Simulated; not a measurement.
# Rb4O: from a guess to a relaxed structure

Where does this trial cell of Rb4O go when cell and atoms are let free?

Method: DFT PBE, scalar-relativistic, plane waves, PAW.

1 further run of the same task is left out (it didn't finish).

## Step 1: Starting point

The structure is cubic, space group Pm-3m (No. 221). The conventional cell has a = 5.867 Å, b = 5.867 Å, c = 5.867 Å, α = 90.00°, β = 90.00°, γ = 90.00°. Around Rb (site symmetry m-3m) lie 12 Rb at 4.15 Å. Around Rb (site symmetry 4/mmm) lie 2 O at 2.93 Å. Around O (site symmetry m-3m) lie 6 Rb at 2.93 Å.

Structure file:

```
Rb O
1.0
     5.86710    0.00000    0.00000
     0.00000    5.86710    0.00000
     0.00000    0.00000    5.86710
Rb O
4 1
Direct
  0.50000 0.50000 0.50000
  0.50000 0.00000 0.00000
  0.00000 0.50000 0.00000
  0.00000 0.00000 0.50000
  0.00000 0.00000 0.00000
```

A structure generator made this guess: random cell by space group and Wyckoff sites (Pm-3m, No. 221). Lengths come from tabulated atomic sizes and are only a guess.

## Step 2: The guess as it stands, on a coarse mesh

input.yaml

```yaml
crystal:
  lattice:
    - [5.8671037, 0.0, 0.0]
    - [0.0, 5.8671037, 0.0]
    - [0.0, 0.0, 5.8671037]
  atoms:
    - { symbol: Rb, position: [0.5, 0.5, 0.5] }
    - { symbol: Rb, position: [0.5, 0.0, 0.0] }
    - { symbol: Rb, position: [0.0, 0.5, 0.0] }
    - { symbol: Rb, position: [0.0, 0.0, 0.5] }
    - { symbol: O, position: [0.0, 0.0, 0.0] }
basis:
  ecutwfc: 420
kpoints:
  mp_grid: { grid: [4, 4, 4] }
hamiltonian:
  xc: pbe
scf:
  occupations: { method: gaussian, width: 0.1 }
  lower_state_search: "off"
output:
  forces: true
  stress: true
  eigenvalues: true
```

The run is started by

```sh
$ dft run input.yaml --threads 1 --pin off --max-ram 2560MiB --backend cpu --events-out ev --progress --plain --runs-dir out
```

Output (excerpt; [...] marks lines left out):

```text
Warning: RAYON_NUM_THREADS=1 ignored (pool sized by the plan → 1); use --threads N
[...]
Pseudopotentials: kind: paw
Pseudopotential: Rb, paw, valence charge 9, recommended cutoff 420 eV (normal), Rb.paw
Pseudopotential: O, paw, valence charge 6, recommended cutoff 420 eV (normal), O.paw
Functional definition: PBE
[...]
Crystal: 5 atoms, lattice volume = 201.963 Å³
Basis set: ecut = 420 eV, 3911 PW (Γ), exchange–correlation on 80×80×80 points (8 copies of the dense FFT grid, shifted against one another)
Bands: 26, of which v1, the nominal top of the filled ones, is band 21 counted from 1 (20 counted from 0)
Symmetry: 48 space group operations
Space group: Pm-3m (ITA 221), of the structure as read, at distance tolerance 5.9e-5 Å
k-points: 10 of 64
[...]
SCF iter   1: F=—  HF=-13636.115803 eV  |F-HF|=—  |Δ(HF+E_count)|=         —  Δρ=7.51e-3  dr2=2.26e-1  ethr=1.77e-3  ⟨swp⟩=7.1  Hψ=1209  notcnv=0
[...]
SCF iter   8: F=-13636.084817 eV  HF=-13636.084817 eV  |F-HF|=2.89e-9  |Δ(HF+E_count)|=   3.44e-7  Δρ=3.77e-6  dr2=3.82e-8  ethr=2.38e-10  ⟨swp⟩=8.9  Hψ=1322  notcnv=0
[...]
SCF converged after 8 iterations
Free energy (F): -13636.084817 eV
[...]
E sigma→0 (E₀):  -13636.076325 eV
Entropy (-TS):   -0.016984 eV (-3.397 meV/atom)
Fermi energy:    5.175897 eV
[...]
--- Forces (eV/Å), atoms counted from 1 ---
  atom   1  Rb     0.00000000     0.00000000    -0.00000000
  atom   2  Rb    -0.00000000    -0.00000000    -0.00000000
  atom   3  Rb     0.00000000     0.00000000    -0.00000000
  atom   4  Rb     0.00000000     0.00000000    -0.00000000
  atom   5  O     -0.00000000     0.00000000     0.00000000
[...]
--- Stress (GPa, compression-positive) ---
        1.729663       0.000000      -0.000000
        0.000000       1.729663       0.000000
        0.000000       0.000000       1.729663
  P = ⅓ Tr σ = 1.7297 GPa (17.297 kbar)
--- Band table (eV; the first three rows and the last of 10) ---
  k-point 0: bands = ["-24.1262", "-22.8438", "-22.7893", "-22.7893", "-10.1064", "-8.2892", "-8.2892", "-8.2892", "-7.1747", "-7.1747", "-7.1747", "-7.0610", "-7.0610", "-7.0610", "-6.6157", "-6.6157", "-6.6157", "3.0132", "4.3808", "4.3808", "4.3808", "5.3516", "5.3516", "7.0273", [...]
[...]
```

Wall time 6.4 s (1 thread of Arm Neoverse N1, shared host); peak memory 0.36 GiB.

The probe gives pressure 1.7 GPa, largest force 0.00 eV/Å, gap on this mesh none (metal). A cheap, loose relaxation comes first.

## Step 3: Spin check on a coarse mesh

Changes to input.yaml since step 2:

```diff
@@ -10,3 +10,3 @@
     - { symbol: Rb, position: [0.0, 0.0, 0.5] }
-    - { symbol: O, position: [0.0, 0.0, 0.0] }
+    - { symbol: O, position: [0.0, 0.0, 0.0], spin: 1.0 }
 basis:
@@ -24 +24,4 @@
   eigenvalues: true
+  populations: true
+magnetization:
+  spin_polarized: true
```

The run is started by

```sh
$ dft run input.yaml --threads 1 --pin off --max-ram 2560MiB --backend cpu --events-out ev --progress --plain --runs-dir out
```

Output (excerpt; [...] marks lines left out):

```text
[...]
SCF converged after 17 iterations
Magnetization: -0.0003 μB (20.9998 up, 21.0002 down)
Absolute magnetization: 0.0003 μB (∫|ρ↑−ρ↓|, with the PAW one-centre terms)
Spin contamination: 0.0000 ħ² per cell (⟨S²⟩ above its minimum at these occupations)
Per-site moments (μB) at R_I (Å): [(-5.67599099893417e-5, 1.711325885030307), (-8.050537922749195e-6, 1.2100901381250002), (-8.050537922758031e-6, 1.2100901381250002), (-8.050537922703713e-6, 1.2100901381250002), (5.254254114392601e-6, 1.2100901381250002)]
Free energy (F): -13636.084817 eV
[...]
E sigma→0 (E₀):  -13636.076325 eV
Entropy (-TS):   -0.016985 eV (-3.397 meV/atom)
Fermi energy:    5.175908 eV
[...]
--- Forces (eV/Å), atoms counted from 1 ---
  atom   1  Rb     0.00000000     0.00000000     0.00000000
  atom   2  Rb     0.00000000    -0.00000000     0.00000000
  atom   3  Rb     0.00000000    -0.00000000     0.00000000
  atom   4  Rb     0.00000000     0.00000000    -0.00000000
  atom   5  O     -0.00000000     0.00000000     0.00000000
[...]
--- Stress (GPa, compression-positive) ---
        1.729525       0.000000       0.000000
        0.000000       1.729525       0.000000
        0.000000       0.000000       1.729525
  P = ⅓ Tr σ = 1.7295 GPa (17.295 kbar)
--- Band table (eV; the first three rows and the last of 20) ---
  k-point 0 ↑: bands = ["-24.1262", "-22.8437", "-22.7893", "-22.7893", "-10.1066", "-8.2892", "-8.2892", "-8.2892", "-7.1747", "-7.1747", "-7.1747", "-7.0610", "-7.0610", "-7.0610", "-6.6157", "-6.6157", "-6.6157", "3.0133", "4.3807", "4.3807", "4.3807", "5.3516", "5.3516", "7.0274", [...]
--- Löwdin populations: 5 sites ---
  site symbol       q [e]    m [muB]
     0     Rb      9.0095    -0.0001
     1     Rb      8.4462    -0.0000
     2     Rb      8.4462    -0.0000
     3     Rb      8.4462    -0.0000
     4      O      7.2454     0.0000
  spilling = 0.009677 (of n_electrons = 42.000000)
```

Wall time 25 s (1 thread of Arm Neoverse N1, shared host); peak memory 0.42 GiB.

Per atom:

| atom | Löwdin electrons |
| --- | --- |
| Rb1 | 9.01 |
| Rb2 | 8.45 |
| Rb3 | 8.45 |
| Rb4 | 8.45 |
| O5 | 7.25 |

The Löwdin counts miss 0.41 of the 42 electrons, which the atomic orbitals do not span, so they are no charges.

The same cell is solved with trial moments on O. The largest site moment that stays is 0.00 μB and the cell's total 0.00 μB. The workflow keeps spin only above 0.25 μB on a site, so the next run goes without spin.

## Step 4: Coarse relaxation

Changes to input.yaml since step 3:

```diff
@@ -10,3 +10,3 @@
     - { symbol: Rb, position: [0.0, 0.0, 0.5] }
-    - { symbol: O, position: [0.0, 0.0, 0.0], spin: 1.0 }
+    - { symbol: O, position: [0.0, 0.0, 0.0] }
 basis:
@@ -24,4 +24,6 @@
   eigenvalues: true
-  populations: true
-magnetization:
-  spin_polarized: true
+relax:
+  adjacent_minimum: "off"
+  f_tol: 0.04
+  max_steps: 70
+  cell: { stress_tol: 0.4 }
```

The run is started by

```sh
$ dft run input.yaml --threads 1 --pin off --max-ram 2560MiB --backend cpu --events-out ev --progress --plain --runs-dir out
```

Output:

```text
Warning: RAYON_NUM_THREADS=1 ignored (pool sized by the plan → 1); use --threads N
Engine: dft, aarch64-unknown-linux-gnu
[... 4 set-up lines as earlier in the session ...]
  parameter kappa = 0.804
  parameter beta = 0.06672455060314922
  exchange = pbe_x(kappa = kappa, mu = beta*pi^2/3)
  correlation = pbe_c(beta = beta)
Crystal: 5 atoms, lattice volume = 201.963 Å³
Basis set: ecut = 420 eV, 3911 PW (Γ), exchange–correlation on 80×80×80 points (8 copies of the dense FFT grid, shifted against one another)
Bands: 26, of which v1, the nominal top of the filled ones, is band 21 counted from 1 (20 counted from 0)
[... 2 set-up lines as earlier in the session ...]
k-points: 10 of 64
Non-local potential: Rb, projectors of the file, l = 0: 3, l = 1: 2, l = 2: 2
Non-local potential: O, projectors of the file, l = 0: 2, l = 1: 2, l = 2: 1
PAW form: soft (Blöchl's): semilocal exchange-correlation on the pseudo side does not see the compensation charge
PAW one-centre angular grid: Rb, 110 points (default); XC on 64 Gauss nodes
PAW one-centre angular grid: O, 110 points (default); XC on 64 Gauss nodes
Initial density: superposition of atomic densities (neutral atoms: chi_scale 0, normalization atom), corrected by the library's trained network
Initial wavefunctions: pseudopotential atomic-orbital guess
Functional: x = pbe(κ = 0.804, μ = 0.2195149727645171), c = pbe(β = 0.06672455060314922)
SCF iter   1: F=—  HF=-13636.115803 eV  |F-HF|=—  |Δ(HF+E_count)|=         —  Δρ=7.51e-3  dr2=2.26e-1  ethr=1.77e-3  ⟨swp⟩=7.1  Hψ=1209  notcnv=0
preconditioner: auto → Kerker (q_TF=auto, 2.100 Å⁻¹)  [metal: Δε(μ)=0.041 eV  Ē_g=11.345 eV  σ=0.100 eV  W_gap=0.22  n_scr=26 (ndim 8)  ℏωp=15.2 eV  f_vac=0.000  D(μ)=3.04/eV (n_scr^D=18)]
SCF iter   2: F=—  HF=-13636.093003 eV  |F-HF|=—  |Δ(HF+E_count)|=   2.28e-2  Δρ=2.29e-3  dr2=4.31e-2  ethr=5.38e-4  ⟨swp⟩=1.4  Hψ=350  notcnv=0
SCF iter   3: F=—  HF=-13636.087662 eV  |F-HF|=—  |Δ(HF+E_count)|=   5.34e-3  Δρ=8.20e-4  dr2=8.89e-3  ethr=1.03e-4  ⟨swp⟩=1.9  Hψ=279  notcnv=0  defer=2
SCF iter   4: F=—  HF=-13636.085071 eV  |F-HF|=—  |Δ(HF+E_count)|=   2.59e-3  Δρ=3.85e-4  dr2=8.38e-4  ethr=2.12e-5  ⟨swp⟩=2.0  Hψ=296  notcnv=0  defer=2
SCF iter   5: F=—  HF=-13636.084874 eV  |F-HF|=—  |Δ(HF+E_count)|=   1.97e-4  Δρ=1.62e-4  dr2=1.14e-4  ethr=2.00e-6  ⟨swp⟩=2.4  Hψ=332  notcnv=0  defer=2
SCF iter   6: F=—  HF=-13636.084862 eV  |F-HF|=—  |Δ(HF+E_count)|=   1.20e-5  Δρ=4.54e-5  dr2=6.63e-6  ethr=2.72e-7  ⟨swp⟩=2.0  Hψ=428  notcnv=0  defer=2
SCF iter   7: F=—  HF=-13636.084817 eV  |F-HF|=—  |Δ(HF+E_count)|=   4.51e-5  Δρ=1.27e-5  dr2=5.02e-7  ethr=1.58e-8  ⟨swp⟩=2.0  Hψ=432  notcnv=0  defer=3
SCF iter   8: F=-13636.084817 eV  HF=-13636.084817 eV  |F-HF|=2.89e-9  |Δ(HF+E_count)|=   3.44e-7  Δρ=3.77e-6  dr2=3.82e-8  ethr=2.38e-10  ⟨swp⟩=8.9  Hψ=1322  notcnv=0
SCF 1 converged in 8 iterations: F = -13636.084817 eV  dr2 = 3.82e-8
relax step   1: F+E_penalty+E_count = -13636.08481734 eV  Δ(F+E_penalty+E_count) = +0.000e0 eV  max|allowed force component| = 5.772e-30 eV/Å  Δτ_max = 0.0000 Å  P = +1.730 GPa  Ω = 201.963 Å³  (8 SCF iters, dr2 threshold 1.00e-7 eV, accepted)
Crystal: 5 atoms, lattice volume = 216.094 Å³
Basis set: ecut = 420 eV, 4169 PW (Γ), exchange–correlation on 80×80×80 points (8 copies of the dense FFT grid, shifted against one another)
Initial density: handed on by an earlier stage of this run
Initial wavefunctions: those handed on with the density
iter 1 solved again at ethr=3.91e-5 eV; its pass at ethr=3.10e-3 eV (dr2=1.64e-2 eV) is discarded
SCF iter   1: F=—  HF=-13636.190191 eV  |F-HF|=—  |Δ(HF+E_count)|=         —  Δρ=2.41e-3  dr2=1.66e-2  ethr=3.91e-5  ⟨swp⟩=2.0  Hψ=1560  notcnv=0
preconditioner: auto → Kerker (q_TF=auto, 2.076 Å⁻¹)  [metal: Δε(μ)=0.073 eV  Ē_g=11.061 eV  σ=0.100 eV  W_gap=0.40  n_scr=26 (ndim 8)  ℏωp=14.3 eV  f_vac=0.000  D(μ)=3.14/eV (n_scr^D=18)]
SCF iter   2: F=—  HF=-13636.188540 eV  |F-HF|=—  |Δ(HF+E_count)|=   1.65e-3  Δρ=7.00e-4  dr2=9.64e-4  ethr=3.91e-5  ⟨swp⟩=2.0  Hψ=292  notcnv=0
SCF iter   3: F=—  HF=-13636.188595 eV  |F-HF|=—  |Δ(HF+E_count)|=   5.50e-5  Δρ=2.67e-4  dr2=1.16e-4  ethr=2.29e-6  ⟨swp⟩=2.0  Hψ=294  notcnv=0
SCF iter   4: F=—  HF=-13636.188604 eV  |F-HF|=—  |Δ(HF+E_count)|=   9.17e-6  Δρ=4.85e-5  dr2=1.90e-5  ethr=2.75e-7  ⟨swp⟩=2.3  Hψ=372  notcnv=0
SCF iter   5: F=—  HF=-13636.188601 eV  |F-HF|=—  |Δ(HF+E_count)|=   2.68e-6  Δρ=2.81e-5  dr2=2.90e-6  ethr=4.52e-8  ⟨swp⟩=2.7  Hψ=420  notcnv=0
SCF iter   6: F=-13636.188601 eV  HF=-13636.188601 eV  |F-HF|=2.63e-8  |Δ(HF+E_count)|=   2.06e-7  Δρ=6.58e-6  dr2=2.54e-7  ethr=1.19e-9  ⟨swp⟩=7.0  Hψ=1239  notcnv=0
SCF 2 converged in 6 iterations: F = -13636.188601 eV  dr2 = 2.54e-7
relax step   2: F+E_penalty+E_count = -13636.18860103 eV  Δ(F+E_penalty+E_count) = -1.038e-1 eV  max|allowed force component| = 4.188e-30 eV/Å  Δτ_max = 0.0000 Å  P = +0.784 GPa  Ω = 216.094 Å³  energy of the carried Pulay correction = -5.140e-3 eV  (6 SCF iters, dr2 threshold 5.00e-7 eV, accepted)
Crystal: 5 atoms, lattice volume = 229.385 Å³
Basis set: ecut = 420 eV, 4457 PW (Γ), exchange–correlation on 80×80×80 points (8 copies of the dense FFT grid, shifted against one another)
iter 1 solved again at ethr=4.85e-5 eV; its pass at ethr=3.10e-3 eV (dr2=2.04e-2 eV) is discarded
SCF iter   1: F=—  HF=-13636.221569 eV  |F-HF|=—  |Δ(HF+E_count)|=         —  Δρ=2.56e-3  dr2=2.06e-2  ethr=4.85e-5  ⟨swp⟩=1.0  Hψ=1396  notcnv=0
preconditioner: auto → Resta (q_TF=auto, 2.056 Å⁻¹)  ε∞=2.6  [insulator: Δε(μ)=0.098 eV  Ē_g=11.034 eV  σ=0.100 eV  W_gap=0.51  n_scr=32 (ndim 8)  ℏωp=13.9 eV  f_vac=0.000  D(μ)=2.96/eV (n_scr^D=18)  ε∞_Penn≈2.6]
SCF iter   2: F=—  HF=-13636.219371 eV  |F-HF|=—  |Δ(HF+E_count)|=   2.20e-3  Δρ=5.74e-4  dr2=4.71e-4  ethr=4.85e-5  ⟨swp⟩=2.0  Hψ=292  notcnv=0
SCF iter   3: F=—  HF=-13636.219476 eV  |F-HF|=—  |Δ(HF+E_count)|=   1.05e-4  Δρ=2.40e-4  dr2=5.86e-5  ethr=1.12e-6  ⟨swp⟩=2.0  Hψ=296  notcnv=0
SCF iter   4: F=—  HF=-13636.219519 eV  |F-HF|=—  |Δ(HF+E_count)|=   4.31e-5  Δρ=2.43e-5  dr2=2.46e-6  ethr=1.40e-7  ⟨swp⟩=2.0  Hψ=301  notcnv=0
iter 5 did not close the SCF: its close was put off for the readings that it lacked (scf_convergence_deferred on its scf_iter line)
SCF iter   5: F=-13636.219521 eV  HF=-13636.219521 eV  |F-HF|=4.02e-8  |Δ(HF+E_count)|=   2.33e-6  Δρ=4.94e-6  dr2=7.26e-8  ethr=5.86e-9  ⟨swp⟩=3.0  Hψ=437  notcnv=0
SCF iter   6: F=-13636.219521 eV  HF=-13636.219521 eV  |F-HF|=5.72e-9  |Δ(HF+E_count)|=   6.29e-8  Δρ=1.29e-6  dr2=7.10e-9  ethr=1.73e-10  ⟨swp⟩=4.3  Hψ=1055  notcnv=0
SCF 3 converged in 6 iterations: F = -13636.219521 eV  dr2 = 7.10e-9
relax step   3: F+E_penalty+E_count = -13636.21952116 eV  Δ(F+E_penalty+E_count) = -3.092e-2 eV  max|allowed force component| = 2.222e-30 eV/Å  Δτ_max = 0.0000 Å  P = +0.098 GPa  Ω = 229.385 Å³  energy of the carried Pulay correction = -9.668e-3 eV  (6 SCF iters, dr2 threshold 5.00e-7 eV, accepted)
Basis set: ecut = 420 eV, 4457 PW (Γ), exchange–correlation on 90×90×90 points (8 copies of the dense FFT grid, shifted against one another)
Initial wavefunctions: pseudopotential atomic-orbital guess (no wavefunctions were taken with the density)
iter 1 solved again at ethr=6.73e-7 eV; its pass at ethr=3.10e-3 eV (dr2=2.83e-4 eV) is discarded
SCF iter   1: F=—  HF=-13636.239143 eV  |F-HF|=—  |Δ(HF+E_count)|=         —  Δρ=5.16e-4  dr2=1.57e-4  ethr=6.73e-7  ⟨swp⟩=3.2  Hψ=1992  notcnv=0
preconditioner: auto → Resta (q_TF=auto, 2.056 Å⁻¹)  ε∞=2.6  [insulator: Δε(μ)=0.098 eV  Ē_g=11.023 eV  σ=0.100 eV  W_gap=0.51  n_scr=32 (ndim 8)  ℏωp=13.9 eV  f_vac=0.000  D(μ)=2.94/eV (n_scr^D=18)  ε∞_Penn≈2.6]
SCF iter   2: F=—  HF=-13636.239409 eV  |F-HF|=—  |Δ(HF+E_count)|=   2.67e-4  Δρ=2.15e-4  dr2=1.40e-5  ethr=3.73e-7  ⟨swp⟩=2.0  Hψ=427  notcnv=0
SCF iter   3: F=—  HF=-13636.239465 eV  |F-HF|=—  |Δ(HF+E_count)|=   5.57e-5  Δρ=6.54e-5  dr2=1.42e-6  ethr=3.34e-8  ⟨swp⟩=2.0  Hψ=428  notcnv=0
SCF iter   4: F=—  HF=-13636.239380 eV  |F-HF|=—  |Δ(HF+E_count)|=   8.54e-5  Δρ=2.89e-6  dr2=2.67e-8  ethr=3.38e-9  ⟨swp⟩=2.0  Hψ=429  notcnv=0
iter 5 did not close the SCF: its close was put off for the readings that it lacked (scf_convergence_deferred on its scf_iter line)
SCF iter   5: F=-13636.239380 eV  HF=-13636.239380 eV  |F-HF|=9.09e-11  |Δ(HF+E_count)|=   1.14e-8  Δρ=2.28e-7  dr2=1.47e-10  ethr=6.35e-11  ⟨swp⟩=2.0  Hψ=301  notcnv=0
SCF iter   6: F=-13636.239380 eV  HF=-13636.239380 eV  |F-HF|=7.28e-12  |Δ(HF+E_count)|=  1.55e-10  Δρ=6.84e-8  dr2=1.50e-11  ethr=1.00e-12  ⟨swp⟩=2.4  Hψ=943  notcnv=0
SCF 4 converged in 6 iterations: F = -13636.239380 eV  dr2 = 1.50e-11
relax step   4: F+E_penalty+E_count = -13636.23937951 eV  Δ(F+E_penalty+E_count) = -1.986e-2 eV  max|allowed force component| = 6.022e-30 eV/Å  Δτ_max = 0.0000 Å  P = +0.227 GPa  Ω = 229.385 Å³  stress off target by 2.27e-1 GPa  SCF on the basis re-selected at this cell (its energy is not comparable with the rows above)  (6 SCF iters)
basis re-selected at this cell: Δ(F+E_penalty+E_count) = -1.986e-2 eV, ΔP = +0.129 GPa vs the last step (what re-selecting the basis moved, of the pressure what is left beyond the Pulay correction that the steps carried, after the strain that the cell walked since its last selection, with what the two solves' SCF thresholds leave and, on support functions, any second-order correction that the steps lacked; it is no measure of the basis error at this ecutwfc). The dense FFT grid was sized anew with the basis: this SCF ran on 45×45×45 points, the steps before it on 40×40×40, so part of this shift can come from that change (see relax.cell in the input reference). This SCF's stress stands 2.27e-1 GPa from its target on what of the cell is left free (relax.cell.stress_tol is 4.00e-1 GPa) and its largest allowed force component is 6.02e-30 eV/Å (relax.f_tol is 4.00e-2 eV/Å): within both
SCF converged after 6 iterations
Free energy (F): -13636.239380 eV
Harris-Foulkes:  -13636.239380 eV  (|F-HF|=7.28e-12)
Internal energy: -13636.224679 eV  (E = F + TS)
E sigma→0 (E₀):  -13636.232029 eV
Entropy (-TS):   -0.014700 eV (-2.940 meV/atom)
Fermi energy:    4.206156 eV
--- Per-component energies (eV) ---
  E_band       = -385.001615
  E_kinetic    = 938.996434
  E_local      = -2932.387353  (includes V_loc(G=0)·N_el)
  E_nonlocal   = 742.680818
  E_hartree    = 843.695296
  E_xc         = -594.486521
  E_vxc        = -639.554635  (∫ρ·V_xc dr)
  E_paw        = -10628.984171  (= ΣΔE_a)
  E_vpaw       = -182.129797  (= ΣTr[D̂ρ^β])
  E_aug_tail   = 0.002315  (compensation charges beyond the density's cutoff)
  E_ewald      = -2005.741498
  E_smearing   = -0.014700  (= −TS)
  E_closure    = 0.000000  (closes the sum)
  Σ components = -13636.239380   (vs F -13636.239380, Δ=0.00e0)
--- Forces (eV/Å), atoms counted from 1 ---
  atom   1  Rb    -0.00000000     0.00000000    -0.00000000
  atom   2  Rb    -0.00000000     0.00000000    -0.00000000
  atom   3  Rb    -0.00000000    -0.00000000     0.00000000
  atom   4  Rb    -0.00000000     0.00000000     0.00000000
  atom   5  O      0.00000000    -0.00000000     0.00000000
  max |Σ_I F_I| component: 4.08e-30 eV/Å
--- Stress (GPa, compression-positive) ---
        0.226771       0.000000       0.000000
        0.000000       0.226771      -0.000000
        0.000000      -0.000000       0.226771
  P = ⅓ Tr σ = 0.2268 GPa (2.268 kbar)
--- Band table (eV; the first three rows and the last of 10) ---
  k-point 0: bands = ["-24.9583", "-23.8069", "-23.7753", "-23.7753", "-10.8541", "-9.0941", "-9.0941", "-9.0941", "-8.0872", "-8.0872", "-8.0872", "-8.0157", "-8.0157", "-8.0157", "-7.6215", "-7.6215", "-7.6215", "2.2241", "3.5268", "3.5268", "3.5268", "4.6198", "4.6198", "6.2483", "6.2483", "6.2483"]
  k-point 1: bands = ["-24.9582", "-23.8029", "-23.7793", "-23.7753", "-10.8769", "-9.0894", "-9.0894", "-9.0891", "-8.0819", "-8.0774", "-8.0774", "-8.0229", "-8.0229", "-8.0200", "-7.6315", "-7.6315", "-7.5931", "2.5019", "3.3743", "3.5000", "3.5000", "4.5338", "4.9045", "6.3854", "6.3854", "6.4348"]
  k-point 2: bands = ["-24.9581", "-23.7966", "-23.7856", "-23.7753", "-10.8992", "-9.0847", "-9.0847", "-9.0841", "-8.0804", "-8.0656", "-8.0656", "-8.0317", "-8.0317", "-8.0244", "-7.6417", "-7.6417", "-7.5612", "2.7636", "3.4745", "3.4745", "3.6511", "3.8838", "5.2932", "6.6089", "6.6089", "6.7562"]
  k-point 9: bands = ["-24.9578", "-23.7856", "-23.7856", "-23.7856", "-10.9896", "-9.1113", "-9.1113", "-9.1113", "-8.1356", "-8.1356", "-8.1356", "-7.9229", "-7.9229", "-7.9229", "-7.6105", "-7.5333", "-7.5333", "2.8903", "2.8903", "2.8903", "4.3478", "5.4674", "5.4674", "5.4674", "5.6363", "5.6363"]
--- Relaxed structure (3 steps of the walk, 3 accepted, 1 SCFs on fresh bases) ---
  F+E_penalty+E_count = -13636.23937951 eV   max|allowed force component| = 6.022e-30 eV/Å   (the final SCF, on the basis selected at the relaxed cell)
  cell:  # Å, volume = 229.3851 Å³
    - [6.1214607000541905, 3.169759700137325e-34, 1.6691392851356043e-33]
    - [3.169759700137325e-34, 6.1214607000541905, 2.5679065925163143e-34]
    - [1.6691392851356043e-33, 2.5679065925163143e-34, 6.1214607000541905]
  atoms:
    - { symbol: Rb, position: [0.5, 0.5, 0.5] }
    - { symbol: Rb, position: [0.5, 2.735492165149185e-36, 5.47098433016625e-37] }
    - { symbol: Rb, position: [-4.923885897268908e-36, 0.5, -2.1883937320914823e-36] }
    - { symbol: Rb, position: [-4.9238858973137113e-36, -4.1032382477268887e-36, 0.5] }
    - { symbol: O, position: [-1.3130362392488832e-35, 5.597810169541217e-47, -8.206476495324413e-37] }
```

Run time: 27 s. Hardware: 1 thread of Arm Neoverse N1, shared host; peak memory 0.41 GiB.

Step by step:

```csv
step,energy from step 1 (eV/cell),largest force component (eV/Å),pressure (GPa),volume (Å³)
1,0.0000,0.0000,1.73,201.96
2,-0.1038,0.0000,0.78,216.09
3,-0.1347,0.0000,0.10,229.39
4,-0.1546,0.0000,0.23,229.39
```

Step 1 is the start. Step 4 repeats the geometry before it on a plane-wave basis chosen anew for that cell, so its energy need not be comparable with the rows above.

|  | before | after | change |
| --- | --- | --- | --- |
| a (Å) | 5.867 | 6.121 | +4.3 % |
| b (Å) | 5.867 | 6.121 | +4.3 % |
| c (Å) | 5.867 | 6.121 | +4.3 % |
| volume (Å³/atom) | 40.39 | 45.88 | +13.6 % |
| shortest distance (Å) | 2.934 | 3.061 | +4.3 % |
| space group (0.01 Å) | Pm-3m | Pm-3m | same |

The run keeps the 48 symmetry operations of the start, so it could not have lowered the symmetry.

(Continued in part 2 of 2.)
